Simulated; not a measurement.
# NaTbC: what a guessed cell relaxes into

Aim: relax a trial structure of NaTbC and see where it ends.

Method: DFT PBE, scalar-relativistic, plane waves, PAW; 4f electrons in the core of a trivalent norm-conserving potential.

**1. The starting structure**

Symmetry: Cmmm, No. 65, orthorhombic system. The conventional cell has a = 5.605 Å, b = 6.431 Å, c = 3.532 Å, α = 90.00°, β = 90.00°, γ = 90.00°. Around Na (site symmetry mmm) lie 4 Tb at 2.80 to 3.22 Å. Around Tb (site symmetry mmm) lie 2 C at 1.77 Å. Around C (site symmetry mmm) lie 2 Tb at 1.77 Å.

Structure file:

```xyz
3
Lattice="2.8027 -3.2156 0.0000 2.8027 3.2156 0.0000 0.0000 0.0000 3.5319" Properties=species:S:1:pos:R:3 pbc="T T T"
Na    0.0000    0.0000    0.0000
Tb    2.8027    0.0000    0.0000
C     2.8027    0.0000    1.7659
```

The cell is invented: random cell by space group and Wyckoff sites (Cmmm, No. 65). Lengths come from tabulated atomic sizes and are only a guess.

**2. A first look at the guess**

The input, input.yaml:

```yaml
crystal:
  lattice:
    - [2.80272762, -3.21564072, 0.0]
    - [2.80272762, 3.21564072, 0.0]
    - [0.0, 0.0, 3.5318641]
  atoms:
    - { symbol: Na, position: [0.0, 0.0, 0.0] }
    - { symbol: Tb, position: [0.5, 0.5, 0.0] }
    - { symbol: C, position: [0.5, 0.5, 0.5] }
basis:
  ecutwfc: 690
kpoints:
  mp_grid: { grid: [4, 4, 6] }
hamiltonian:
  xc: pbe
  pseudopotentials:
    kind: paw
    paw: { Tb: "pseudopotentials/pbe/nc/lanthanide_3plus/Tb.nc.paw" }
scf:
  occupations: { method: gaussian, width: 0.1 }
  lower_state_search: "off"
output:
  forces: true
  stress: true
  eigenvalues: true
```

Launch:

```sh
> dft run input.yaml --threads 1 --pin off --max-ram 2560MiB --backend cpu --events-out ev --progress --plain --runs-dir out
```

The program printed (excerpt; [...] marks lines left out):

```text
Warning: RAYON_NUM_THREADS=1 ignored (pool sized by the plan → 1); use --threads N
Tb: read from a norm-conserving record beside PAW files; such a site has no one-centre terms, and under a hybrid no exact exchange with its core (scaled_semilocal), whatever hamiltonian.pseudopotentials.frozen_core_exchange says
[...]
Pseudopotentials: kind: paw
Pseudopotential: Na, paw, valence charge 9, recommended cutoff 420 eV (normal), Na.paw
Pseudopotential: Tb, nc, valence charge 11, recommended cutoff 680.284656 eV (normal), <dir>
Pseudopotential: C, paw, valence charge 4, recommended cutoff 420 eV (normal), C.paw
Functional definition: PBE
[...]
Crystal: 3 atoms, lattice volume = 63.662 Å³
Basis set: ecut = 690 eV, 2631 PW (Γ), exchange–correlation on 80×80×64 points (8 copies of the dense FFT grid, shifted against one another)
Bands: 16, of which v1, the nominal top of the filled ones, is band 12 counted from 1 (11 counted from 0)
Symmetry: 8 space group operations
Space group: Cmmm (ITA 65), of the structure as read, at distance tolerance 4.0e-5 Å
k-points: 28 of 96
[...]
SCF iter   1: F=—  HF=-2893.805863 eV  |F-HF|=—  |Δ(HF+E_count)|=         —  Δρ=1.11e-1  dr2=1.34e1  ethr=3.10e-3  ⟨swp⟩=6.3  Hψ=2529  notcnv=0
[...]
SCF iter  10: F=-2890.516580 eV  HF=-2890.516580 eV  |F-HF|=3.75e-9  |Δ(HF+E_count)|=   4.69e-8  Δρ=3.53e-6  dr2=1.18e-8  ethr=4.17e-10  ⟨swp⟩=6.0  Hψ=1893  notcnv=0
[...]
SCF converged after 10 iterations
Free energy (F): -2890.516580 eV
[...]
E sigma→0 (E₀):  -2890.513577 eV
Entropy (-TS):   -0.006005 eV (-2.002 meV/atom)
Fermi energy:    7.371757 eV
[...]
--- Forces (eV/Å), atoms counted from 1 ---
  atom   1  Na    -0.00000000     0.00000000     0.00000000
  atom   2  Tb    -0.00000000     0.00000000     0.00000000
  atom   3  C      0.00000000     0.00000000     0.00000000
[...]
--- Stress (GPa, compression-positive) ---
       14.687713       0.000000       0.000000
        0.000000       5.788904       0.000000
        0.000000       0.000000      65.116839
  P = ⅓ Tr σ = 28.5312 GPa (285.312 kbar)
--- Band table (eV; the first three rows and the last of 28) ---
  k-point 0: bands = ["-46.1569", "-38.1286", "-18.2189", "-18.0809", "-17.9998", "-16.5734", "-14.9329", "-14.8752", "-3.2153", "4.0879", "6.9883", "7.2010", "7.2203", "9.8051", "10.6798", "10.9949"]
[...]
```

Run time: 4.4 s. Hardware: 1 thread of Arm Neoverse V1, shared host; peak memory 0.34 GiB.

The probe gives pressure 28.5 GPa, largest force 0.00 eV/Å, gap on this mesh none (metal). A guess like this is first relaxed loosely on the coarse mesh.

**3. A loose first relaxation**

input.yaml: that of step 2 with these lines changed.

```diff
@@ -25 +25,6 @@
   eigenvalues: true
+relax:
+  adjacent_minimum: "off"
+  f_tol: 0.04
+  max_steps: 70
+  cell: { stress_tol: 0.4 }
```

Launch:

```sh
> dft run input.yaml --threads 1 --pin off --max-ram 2560MiB --backend cpu --events-out ev --progress --plain --runs-dir out
```

The program printed:

```text
Warning: RAYON_NUM_THREADS=1 ignored (pool sized by the plan → 1); use --threads N
Tb: read from a norm-conserving record beside PAW files; such a site has no one-centre terms, and under a hybrid no exact exchange with its core (scaled_semilocal), whatever hamiltonian.pseudopotentials.frozen_core_exchange says
Engine: dft, aarch64-unknown-linux-gnu
[... 5 set-up lines as earlier in the session ...]
  parameter kappa = 0.804
  parameter beta = 0.06672455060314922
  exchange = pbe_x(kappa = kappa, mu = beta*pi^2/3)
  correlation = pbe_c(beta = beta)
Crystal: 3 atoms, lattice volume = 63.662 Å³
Basis set: ecut = 690 eV, 2631 PW (Γ), exchange–correlation on 80×80×64 points (8 copies of the dense FFT grid, shifted against one another)
Bands: 16, of which v1, the nominal top of the filled ones, is band 12 counted from 1 (11 counted from 0)
[... 2 set-up lines as earlier in the session ...]
k-points: 28 of 96
Non-local potential: Na, projectors of the file, l = 0: 3, l = 1: 2, l = 2: 1
Non-local potential: Tb, projectors of the file, l = 0: 2, l = 1: 2, l = 2: 2, l = 3: 1
Non-local potential: C, projectors of the file, l = 0: 2, l = 1: 2, l = 2: 1
PAW form: soft (Blöchl's): semilocal exchange-correlation on the pseudo side does not see the compensation charge
PAW one-centre angular grid: Na, 110 points (default); XC on 64 Gauss nodes
PAW one-centre angular grid: C, 110 points (default); XC on 64 Gauss nodes
Initial density: superposition of atomic densities (chi_scale 0.1, normalization cell, long waves kept (reshape's long-wave potential 0.01 eV rms))
Initial wavefunctions: pseudopotential atomic-orbital guess
Functional: x = pbe(κ = 0.804, μ = 0.2195149727645171), c = pbe(β = 0.06672455060314922)
SCF iter   1: F=—  HF=-2893.805863 eV  |F-HF|=—  |Δ(HF+E_count)|=         —  Δρ=1.11e-1  dr2=1.34e1  ethr=3.10e-3  ⟨swp⟩=6.3  Hψ=2529  notcnv=0
preconditioner: auto → Kerker (q_TF=auto, 2.319 Å⁻¹)  [metal: Δε(μ)=0.128 eV  Ē_g=7.925 eV  σ=0.100 eV  W_gap=0.48  n_scr=18 (ndim 8)  ℏωp=13.2 eV  f_vac=0.000  D(μ)=1.30/eV (n_scr^D=6)]
SCF iter   2: F=—  HF=-2890.764887 eV  |F-HF|=—  |Δ(HF+E_count)|=    3.04e0  Δρ=2.91e-2  dr2=1.05e0  ethr=3.10e-3  ⟨swp⟩=3.5  Hψ=1223  notcnv=0
SCF iter   3: F=—  HF=-2890.549219 eV  |F-HF|=—  |Δ(HF+E_count)|=   2.16e-1  Δρ=1.47e-2  dr2=1.46e-1  ethr=3.10e-3  ⟨swp⟩=2.2  Hψ=717  notcnv=0
SCF iter   4: F=—  HF=-2890.519615 eV  |F-HF|=—  |Δ(HF+E_count)|=   2.96e-2  Δρ=3.97e-3  dr2=2.46e-2  ethr=6.07e-4  ⟨swp⟩=2.8  Hψ=805  notcnv=0
SCF iter   5: F=—  HF=-2890.516670 eV  |F-HF|=—  |Δ(HF+E_count)|=   2.94e-3  Δρ=1.38e-3  dr2=1.66e-3  ethr=1.02e-4  ⟨swp⟩=2.1  Hψ=561  notcnv=0
SCF iter   6: F=—  HF=-2890.516589 eV  |F-HF|=—  |Δ(HF+E_count)|=   8.08e-5  Δρ=4.13e-4  dr2=1.77e-4  ethr=6.94e-6  ⟨swp⟩=2.2  Hψ=576  notcnv=0
SCF iter   7: F=—  HF=-2890.516572 eV  |F-HF|=—  |Δ(HF+E_count)|=   1.75e-5  Δρ=2.39e-4  dr2=4.73e-5  ethr=7.39e-7  ⟨swp⟩=2.2  Hψ=767  notcnv=0
SCF iter   8: F=—  HF=-2890.516579 eV  |F-HF|=—  |Δ(HF+E_count)|=   7.83e-6  Δρ=4.53e-5  dr2=1.40e-6  ethr=1.97e-7  ⟨swp⟩=2.0  Hψ=719  notcnv=0
SCF iter   9: F=—  HF=-2890.516580 eV  |F-HF|=—  |Δ(HF+E_count)|=   4.70e-7  Δρ=1.22e-5  dr2=1.28e-7  ethr=5.84e-9  ⟨swp⟩=3.3  Hψ=874  notcnv=0
SCF iter  10: F=-2890.516580 eV  HF=-2890.516580 eV  |F-HF|=3.75e-9  |Δ(HF+E_count)|=   4.69e-8  Δρ=3.53e-6  dr2=1.18e-8  ethr=4.17e-10  ⟨swp⟩=6.0  Hψ=1893  notcnv=0
SCF 1 converged in 10 iterations: F = -2890.516580 eV  dr2 = 1.18e-8
relax step   1: F+E_penalty+E_count = -2890.51658000 eV  Δ(F+E_penalty+E_count) = +0.000e0 eV  max|allowed force component| = 1.972e-30 eV/Å  Δτ_max = 0.0000 Å  P = +28.531 GPa  Ω = 63.662 Å³  (10 SCF iters, dr2 threshold 1.00e-7 eV, accepted)
Crystal: 3 atoms, lattice volume = 68.934 Å³
Basis set: ecut = 690 eV, 2851 PW (Γ), exchange–correlation on 80×80×64 points (8 copies of the dense FFT grid, shifted against one another)
Initial density: handed on by an earlier stage of this run
Initial wavefunctions: those handed on with the density
SCF iter   1: F=—  HF=-2891.819981 eV  |F-HF|=—  |Δ(HF+E_count)|=         —  Δρ=2.53e-2  dr2=7.73e-1  ethr=3.10e-3  ⟨swp⟩=7.9  Hψ=2628  notcnv=0
preconditioner: auto → Kerker (q_TF=auto, 2.288 Å⁻¹)  [metal: Δε(μ)=0.060 eV  Ē_g=5.589 eV  σ=0.100 eV  W_gap=0.30  n_scr=18 (ndim 8)  ℏωp=12.6 eV  f_vac=0.000  D(μ)=2.02/eV (n_scr^D=18)]
SCF iter   2: F=—  HF=-2891.700500 eV  |F-HF|=—  |Δ(HF+E_count)|=   1.19e-1  Δρ=7.10e-3  dr2=4.01e-2  ethr=3.10e-3  ⟨swp⟩=2.2  Hψ=864  notcnv=0
SCF iter   3: F=—  HF=-2891.694764 eV  |F-HF|=—  |Δ(HF+E_count)|=   5.74e-3  Δρ=2.93e-3  dr2=4.80e-3  ethr=1.67e-4  ⟨swp⟩=2.4  Hψ=543  notcnv=0  defer=2
SCF iter   4: F=—  HF=-2891.694325 eV  |F-HF|=—  |Δ(HF+E_count)|=   4.38e-4  Δρ=1.31e-3  dr2=1.23e-3  ethr=2.00e-5  ⟨swp⟩=2.2  Hψ=747  notcnv=0  defer=2
SCF iter   5: F=—  HF=-2891.694128 eV  |F-HF|=—  |Δ(HF+E_count)|=   1.98e-4  Δρ=2.63e-4  dr2=9.55e-5  ethr=5.13e-6  ⟨swp⟩=2.4  Hψ=560  notcnv=0  defer=2
SCF iter   6: F=—  HF=-2891.694157 eV  |F-HF|=—  |Δ(HF+E_count)|=   2.98e-5  Δρ=1.09e-4  dr2=1.01e-5  ethr=3.98e-7  ⟨swp⟩=2.5  Hψ=609  notcnv=0  defer=2
SCF iter   7: F=—  HF=-2891.694159 eV  |F-HF|=—  |Δ(HF+E_count)|=   1.58e-6  Δρ=3.93e-5  dr2=8.14e-7  ethr=4.22e-8  ⟨swp⟩=2.4  Hψ=782  notcnv=0  defer=2
SCF iter   8: F=-2891.694159 eV  HF=-2891.694159 eV  |F-HF|=5.31e-8  |Δ(HF+E_count)|=   3.93e-8  Δρ=1.15e-5  dr2=1.21e-7  ethr=1.25e-9  ⟨swp⟩=6.9  Hψ=2278  notcnv=0
SCF 2 converged in 8 iterations: F = -2891.694159 eV  dr2 = 1.21e-7
relax step   2: F+E_penalty+E_count = -2891.69415896 eV  Δ(F+E_penalty+E_count) = -1.178e0 eV  max|allowed force component| = 2.945e-29 eV/Å  Δτ_max = 0.0000 Å  P = +20.613 GPa  Ω = 68.934 Å³  energy of the carried Pulay correction = -2.707e-4 eV  (8 SCF iters, dr2 threshold 3.00e-7 eV, accepted)
Crystal: 3 atoms, lattice volume = 73.826 Å³
Basis set: ecut = 690 eV, 3053 PW (Γ), exchange–correlation on 80×80×64 points (8 copies of the dense FFT grid, shifted against one another)
iter 1 solved again at ethr=1.86e-3 eV; its pass at ethr=3.10e-3 eV (dr2=4.47e-1 eV) is discarded
SCF iter   1: F=—  HF=-2892.655793 eV  |F-HF|=—  |Δ(HF+E_count)|=         —  Δρ=1.87e-2  dr2=4.50e-1  ethr=1.86e-3  ⟨swp⟩=1.0  Hψ=3290  notcnv=0
preconditioner: auto → Kerker (q_TF=auto, 2.262 Å⁻¹)  [metal: Δε(μ)=0.045 eV  Ē_g=5.253 eV  σ=0.100 eV  W_gap=0.25  n_scr=18 (ndim 8)  ℏωp=12.2 eV  f_vac=0.006  D(μ)=1.86/eV (n_scr^D=8)]
SCF iter   2: F=—  HF=-2892.566752 eV  |F-HF|=—  |Δ(HF+E_count)|=   8.90e-2  Δρ=3.21e-3  dr2=1.14e-2  ethr=1.86e-3  ⟨swp⟩=2.3  Hψ=668  notcnv=0
SCF iter   3: F=—  HF=-2892.564856 eV  |F-HF|=—  |Δ(HF+E_count)|=   1.90e-3  Δρ=1.67e-3  dr2=2.70e-3  ethr=4.77e-5  ⟨swp⟩=1.9  Hψ=632  notcnv=0
SCF iter   4: F=—  HF=-2892.564448 eV  |F-HF|=—  |Δ(HF+E_count)|=   4.08e-4  Δρ=3.42e-4  dr2=1.99e-4  ethr=1.12e-5  ⟨swp⟩=1.9  Hψ=506  notcnv=0
SCF iter   5: F=—  HF=-2892.564431 eV  |F-HF|=—  |Δ(HF+E_count)|=   1.71e-5  Δρ=1.36e-4  dr2=2.08e-5  ethr=8.28e-7  ⟨swp⟩=2.4  Hψ=611  notcnv=0
SCF iter   6: F=—  HF=-2892.564430 eV  |F-HF|=—  |Δ(HF+E_count)|=   7.28e-7  Δρ=6.05e-5  dr2=3.61e-6  ethr=8.66e-8  ⟨swp⟩=2.1  Hψ=762  notcnv=0
SCF iter   7: F=—  HF=-2892.564430 eV  |F-HF|=—  |Δ(HF+E_count)|=   6.57e-7  Δρ=2.22e-5  dr2=4.92e-7  ethr=1.50e-8  ⟨swp⟩=2.6  Hψ=822  notcnv=0
SCF iter   8: F=-2892.564431 eV  HF=-2892.564431 eV  |F-HF|=2.35e-8  |Δ(HF+E_count)|=   9.52e-8  Δρ=6.54e-6  dr2=3.57e-8  ethr=1.25e-9  ⟨swp⟩=6.3  Hψ=2195  notcnv=0
SCF 3 converged in 8 iterations: F = -2892.564431 eV  dr2 = 3.57e-8
relax step   3: F+E_penalty+E_count = -2892.56443057 eV  Δ(F+E_penalty+E_count) = -8.703e-1 eV  max|allowed force component| = 1.262e-29 eV/Å  Δτ_max = 0.0000 Å  P = +14.248 GPa  Ω = 73.826 Å³  energy of the carried Pulay correction = -5.098e-4 eV  (8 SCF iters, dr2 threshold 3.00e-7 eV, accepted)
[... 12 lines left out ...]
relax step   4: F+E_penalty+E_count = -2893.12582724 eV  Δ(F+E_penalty+E_count) = -5.614e-1 eV  max|allowed force component| = 1.118e-30 eV/Å  Δτ_max = 0.0000 Å  P = +7.317 GPa  Ω = 80.057 Å³  energy of the carried Pulay correction = -7.844e-4 eV  (6 SCF iters, dr2 threshold 3.00e-7 eV, accepted)
[... 12 lines left out ...]
relax step   5: F+E_penalty+E_count = -2893.37623312 eV  Δ(F+E_penalty+E_count) = -2.504e-1 eV  max|allowed force component| = 8.415e-30 eV/Å  Δτ_max = 0.0000 Å  P = +3.060 GPa  Ω = 87.149 Å³  energy of the carried Pulay correction = -1.050e-3 eV  (7 SCF iters, dr2 threshold 3.00e-7 eV, accepted)
[... 12 lines left out ...]
relax step   6: F+E_penalty+E_count = -2893.47002337 eV  Δ(F+E_penalty+E_count) = -9.379e-2 eV  max|allowed force component| = 7.494e-30 eV/Å  Δτ_max = 0.0000 Å  P = +1.242 GPa  Ω = 93.803 Å³  energy of the carried Pulay correction = -1.259e-3 eV  (6 SCF iters, dr2 threshold 3.00e-7 eV, accepted)
[... 11 lines left out ...]
relax step   7: F+E_penalty+E_count = -2893.49241280 eV  Δ(F+E_penalty+E_count) = -2.239e-2 eV  max|allowed force component| = 1.019e-30 eV/Å  Δτ_max = 0.0000 Å  P = -0.065 GPa  Ω = 99.324 Å³  energy of the carried Pulay correction = -1.420e-3 eV  (6 SCF iters, dr2 threshold 3.00e-7 eV, accepted)
[... 11 lines left out ...]
relax step   8: F+E_penalty+E_count = -2893.56137745 eV  Δ(F+E_penalty+E_count) = -6.896e-2 eV  max|allowed force component| = 1.315e-31 eV/Å  Δτ_max = 0.0000 Å  P = +0.736 GPa  Ω = 99.324 Å³  stress off target by 9.08e-1 GPa  SCF on the basis re-selected at this cell (its energy is not comparable with the rows above)  (6 SCF iters)
[... 11 lines left out ...]
relax step   9: F+E_penalty+E_count = -2893.57201524 eV  Δ(F+E_penalty+E_count) = -1.064e-2 eV  max|allowed force component| = 8.415e-30 eV/Å  Δτ_max = 0.0000 Å  P = +0.162 GPa  Ω = 103.137 Å³  energy of the carried Pulay correction = -1.219e-4 eV  (5 SCF iters, dr2 threshold 3.00e-7 eV, accepted)
iter 1 solved again at ethr=5.28e-8 eV; its pass at ethr=3.10e-3 eV (dr2=1.27e-5 eV) is discarded
SCF iter   1: F=—  HF=-2893.572162 eV  |F-HF|=—  |Δ(HF+E_count)|=         —  Δρ=3.17e-5  dr2=2.43e-7  ethr=5.28e-8  ⟨swp⟩=4.4  Hψ=3713  notcnv=0
preconditioner: auto → LDOS  [metal: Δε(μ)=0.082 eV  Ē_g=4.785 eV  σ=0.100 eV  W_gap=0.44  n_scr=18 (ndim 8)  ℏωp=10.3 eV  f_vac=0.017  D(μ)=1.46/eV (n_scr^D=6)  β→1.0]
SCF iter   2: F=—  HF=-2893.572155 eV  |F-HF|=—  |Δ(HF+E_count)|=   6.47e-6  Δρ=8.35e-6  dr2=5.24e-8  ethr=1.01e-9  ⟨swp⟩=2.5  Hψ=797  notcnv=0
SCF iter   3: F=—  HF=-2893.572155 eV  |F-HF|=—  |Δ(HF+E_count)|=   1.27e-8  Δρ=4.20e-6  dr2=1.18e-8  ethr=2.18e-10  ⟨swp⟩=2.0  Hψ=753  notcnv=0
SCF iter   4: F=-2893.572155 eV  HF=-2893.572155 eV  |F-HF|=1.88e-8  |Δ(HF+E_count)|=   2.10e-8  Δρ=1.34e-6  dr2=9.39e-10  ethr=8.00e-12  ⟨swp⟩=4.8  Hψ=2075  notcnv=0
SCF 10 converged in 4 iterations: F = -2893.572155 eV  dr2 = 9.39e-10
relax step  10: F+E_penalty+E_count = -2893.57215520 eV  Δ(F+E_penalty+E_count) = -1.400e-4 eV  max|allowed force component| = 8.349e-30 eV/Å  Δτ_max = 0.0000 Å  P = +0.163 GPa  Ω = 103.137 Å³  stress off target by 2.39e-1 GPa  SCF on the basis re-selected at this cell (its energy is not comparable with the rows above)  (4 SCF iters)
basis re-selected at this cell: Δ(F+E_penalty+E_count) = -1.400e-4 eV, ΔP = +0.001 GPa vs the last step (what re-selecting the basis moved, of the pressure what is left beyond the Pulay correction that the steps carried, after the strain that the cell walked since its last selection, with what the two solves' SCF thresholds leave and, on support functions, any second-order correction that the steps lacked; it is no measure of the basis error at this ecutwfc). This SCF's stress stands 2.39e-1 GPa from its target on what of the cell is left free (relax.cell.stress_tol is 4.00e-1 GPa) and its largest allowed force component is 8.35e-30 eV/Å (relax.f_tol is 4.00e-2 eV/Å): within both
SCF converged after 4 iterations
Free energy (F): -2893.572155 eV
Harris-Foulkes:  -2893.572155 eV  (|F-HF|=1.88e-8)
Internal energy: -2893.564851 eV  (E = F + TS)
E sigma→0 (E₀):  -2893.568503 eV
Entropy (-TS):   -0.007304 eV (-2.435 meV/atom)
Fermi energy:    3.123463 eV
--- Per-component energies (eV) ---
  E_band       = -431.419831
  E_kinetic    = 483.622109
  E_local      = -2452.943792  (includes V_loc(G=0)·N_el)
  E_nonlocal   = 175.196300
  E_hartree    = 855.307445
  E_xc         = -377.289241
  E_vxc        = -302.756272  (∫ρ·V_xc dr)
  E_paw        = -361.266458  (= ΣΔE_a)
  E_vpaw       = -45.153752  (= ΣTr[D̂ρ^β])
  E_aug_tail   = 0.000003  (compensation charges beyond the density's cutoff)
  E_ewald      = -1216.191217
  E_smearing   = -0.007304  (= −TS)
  E_closure    = -0.000000  (closes the sum)
  Σ components = -2893.572155   (vs F -2893.572155, Δ=0.00e0)
--- Forces (eV/Å), atoms counted from 1 ---
  atom   1  Na     0.00000000     0.00000000     0.00000000
  atom   2  Tb     0.00000000     0.00000000     0.00000000
  atom   3  C      0.00000000     0.00000000     0.00000000
  max |Σ_I F_I| component: 1.28e-29 eV/Å
--- Stress (GPa, compression-positive) ---
        0.238931       0.000000       0.000000
        0.000000       0.134946       0.000000
        0.000000       0.000000       0.116349
  P = ⅓ Tr σ = 0.1634 GPa (1.634 kbar)
--- Band table (eV; the first three rows and the last of 28) ---
  k-point 0: bands = ["-49.9982", "-42.4820", "-21.9314", "-21.9300", "-21.8913", "-19.3827", "-19.3812", "-19.3187", "-6.0830", "1.1342", "3.2775", "3.2830", "3.9555", "5.4284", "5.5498", "6.2891"]
  k-point 1: bands = ["-49.9982", "-42.4817", "-21.9314", "-21.9299", "-21.8923", "-19.3794", "-19.3779", "-19.3593", "-5.6477", "1.2938", "2.7111", "2.7163", "4.0604", "4.0677", "5.6012", "7.1043"]
  k-point 2: bands = ["-49.9982", "-42.4810", "-21.9312", "-21.9297", "-21.8943", "-19.4383", "-19.3728", "-19.3713", "-4.5057", "1.6411", "1.6920", "1.9766", "1.9814", "4.2970", "5.7089", "5.8983"]
  k-point 27: bands = ["-49.9981", "-42.4803", "-21.9323", "-21.9309", "-21.8952", "-19.4747", "-19.3783", "-19.3769", "-3.5013", "0.2893", "1.2966", "1.2969", "3.8332", "5.4980", "5.5182", "5.6763"]
--- Relaxed structure (8 steps of the walk, 8 accepted, 2 SCFs on fresh bases) ---
  F+E_penalty+E_count = -2893.57215520 eV   max|allowed force component| = 8.349e-30 eV/Å   (the final SCF, on the basis selected at the relaxed cell)
  cell:  # Å, volume = 103.1373 Å³
    - [3.486700022468929, -3.5002132929173877, 0.0]
    - [3.486700022468929, 3.5002132929173877, 0.0]
    - [0.0, 0.0, 4.225485127196078]
  atoms:
    - { symbol: Na, position: [1.9326451596424135e-35, 1.9326451596424135e-35, 0.0] }
    - { symbol: Tb, position: [0.5, 0.5, 0.0] }
    - { symbol: C, position: [0.5, 0.5, 0.5] }
```

Wall time 50 s (1 thread of Arm Neoverse V1, shared host); peak memory 0.42 GiB.

Relaxation path:

| step | energy from step 1 (eV/cell) | largest force component (eV/Å) | pressure (GPa) | volume (Å³) |
| --- | --- | --- | --- | --- |
| 1 | 0.0000 | 0.0000 | 28.53 | 63.66 |
| 2 | -1.1776 | 0.0000 | 20.61 | 68.93 |
| 3 | -2.0479 | 0.0000 | 14.25 | 73.83 |
| 4 | -2.6092 | 0.0000 | 7.32 | 80.06 |
| 5 | -2.8597 | 0.0000 | 3.06 | 87.15 |
| 6 | -2.9534 | 0.0000 | 1.24 | 93.80 |
| 7 | -2.9758 | 0.0000 | -0.07 | 99.32 |
| 8 | -3.0448 | 0.0000 | 0.74 | 99.32 |
| 9 | -3.0554 | 0.0000 | 0.16 | 103.14 |
| 10 | -3.0556 | 0.0000 | 0.16 | 103.14 |

Step 1 is the start. Steps 8, 10 each repeat the geometry before them on a plane-wave basis chosen anew, so the energy can jump there without any move.

Lengths and angles in the start's conventional setting:

|  | before | after | change |
| --- | --- | --- | --- |
| a (Å) | 5.605 | 6.973 | +24.4 % |
| b (Å) | 6.431 | 7.000 | +8.8 % |
| c (Å) | 3.532 | 4.225 | +19.6 % |
| volume (Å³/atom) | 21.22 | 34.38 | +62.0 % |
| shortest distance (Å) | 1.766 | 2.113 | +19.6 % |
| space group (0.01 Å) | Cmmm | Cmmm | same |

Forces and stress were held to the start's 8 operations: a distortion of lower symmetry was not tested.

(Part 1 of 2 ends here.)
